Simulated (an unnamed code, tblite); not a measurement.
SnGeSe2: GFN1-xTB, run from Python

These are simulated results from tblite 0.8.0, not measurements. The cell was built from a prototype and was relaxed with r2SCAN in plane waves (unnamed code). It may be hypothetical. All runs are without spin polarisation.

The symmetry is P4/mmm (No. 123, tetragonal); conventional cell a = 4.118 Å, c = 5.842 Å, 24.77 Å³ an atom. Around Ge lie 6 Se at 2.91–2.92 Å; around Se lie 4 Sn at 2.91 Å and 2 Ge at 2.92 Å; around Sn lie 6 Se at 2.91–2.92 Å; around Se lie 4 Ge at 2.91 Å and 2 Sn at 2.92 Å.

tblite solves periodic systems at the zone centre alone, so the script builds a cluster of 2×2×2 conventional cells (32 atoms), which folds in a coarse mesh of k points.

run.py reads:

```python
import json
from ase import Atoms
from ase.build import make_supercell
from ase.units import Bohr, GPa, Hartree
from tblite.interface import Calculator

atoms = Atoms(['Ge', 'Se', 'Sn', 'Se'],
              cell=[[4.118418, -0.0, 0.0], [-0.0, 4.118418, 0.0], [0.0, 0.0, 5.842422]],
              scaled_positions=[[0.0, 0.0, 0.0], [0.0, -0.0, 0.5], [0.5, 0.5, 0.5], [0.5, 0.5, 0.0]],
              pbc=True)
cluster = make_supercell(atoms, [[2, 0, 0], [0, 2, 0], [0, 0, 2]])
calc = Calculator('GFN1-xTB', cluster.numbers, cluster.positions / Bohr, lattice=cluster.cell[:] / Bohr, periodic=cluster.pbc)
calc.set('temperature', 0.02 / Hartree)
calc.set('max-iter', 150)
res = calc.singlepoint()
levels = res.get('orbital-energies') * Hartree
nv = round(res.get('orbital-occupations').sum() / 2)
cells = len(cluster) // len(atoms)
out = {'energy_per_cell': res.get('energy') * Hartree / cells, 'homo': levels[nv - 1], 'lumo': levels[nv],
       'stress': (-res.get('virial') * Hartree / cluster.get_volume() / GPa).tolist(), 'charges': res.get('charges')[:len(atoms)].tolist(), 'electrons': 2 * nv / cells}
json.dump(out, open('results.json', 'w'))
for key, value in out.items():
    print(key, value)
```

Command: `python run.py`.

What it printed:

```
------------------------------------------------------------
  cycle        total energy    energy error   density error
------------------------------------------------------------
      1     -87.52019954575  -8.7254248E+01   3.0157851E-01
      2     -87.33719713518   1.8300241E-01   3.1614999E-01
      3     -87.85512501646  -5.1792788E-01   9.3238757E-02
      4     -87.71679157002   1.3833345E-01   9.9073672E-02
      5     -87.86111794528  -1.4432638E-01   2.7575510E-02
      6     -87.87148751926  -1.0369574E-02   1.5665698E-02
      7     -87.87164515903  -1.5763977E-04   9.1879772E-03
      8     -87.85918889978   1.2456259E-02   1.8386021E-02
      9     -87.87367663056  -1.4487731E-02   1.6257597E-03
     10     -87.87372289851  -4.6267951E-05   9.7067387E-04
     11     -87.87372616821  -3.2696937E-06   4.0861689E-04
     12     -87.87372896430  -2.7960892E-06   2.0252816E-04
     13     -87.87372918880  -2.2450364E-07   2.8096270E-05
     14     -87.87372918910  -2.9911007E-10   2.4367527E-05
     15     -87.87372919573  -6.6283263E-09   1.2387827E-05
------------------------------------------------------------

energy_per_cell -298.89574581820466
homo -8.046297950212313
lumo -7.7451115674851625
stress [[-6.051189273916053, -6.163993274588163e-07, -8.218925981918099e-07], [-6.163993274600029e-07, -6.051189273916046, -8.218925843819094e-07], [-8.218925981883075e-07, -8.218925843763873e-07, -11.58059432828463]]
charges [-0.044788541394695014, -0.05888274235809091, 0.15903813016514629, -0.05539719052835283]
electrons 20.0
```

The cycle table is in hartree for the whole cluster, and the lines after it are in eV (the energy for one cell). The printed stress is in GPa and positive in compression, and the pressure is its mean diagonal.

GFN1-xTB gives a gap of 0.30 eV. On the same cell, plane-wave PBE (unnamed code, 6×6×4 k points and the special points) gives no gap (an overlap of 0.15 eV at the points read) and r2SCAN no gap (an overlap of 0.11 eV at the points read); on shared hosts these took about 3.5 and 7.9 core-seconds on the 4-atom cell. Spin-orbit coupling, left out in all these runs, can cut or reorder the gap by tenths of an eV, up to about 1 eV with Pb or Bi. It shows a gap where PBE has none, though the cluster may miss the k points where PBE's bands overlap. xTB was fitted to molecules, so gaps, charges and pressures of solids can be far off, and the gap also depends on the size of the cluster.

The same script was run on cells scaled at fixed shape and fractional coordinates:

```
volume (Å³/atom)  energy (meV/atom)  pressure (GPa, positive in compression)  gap (eV)
           21.80              -76.7                                     0.46      0.22
           23.29              -55.7                                    -4.61      0.27
           24.77                0.0                                    -7.89      0.30
           26.26               93.8                                   -11.57      0.18
           27.75              206.8                                   -13.04      0.10
```

The pressure crosses zero near 21.9 Å³/atom, but the curve is too rough for a fit.

xTB was fitted mostly to molecules, and a small cluster samples few k points, so gaps, pressures and kinks along a curve can be far from a solid's.

Spin-orbit coupling is left out, which matters wherever the heavy atoms make up the band edges.
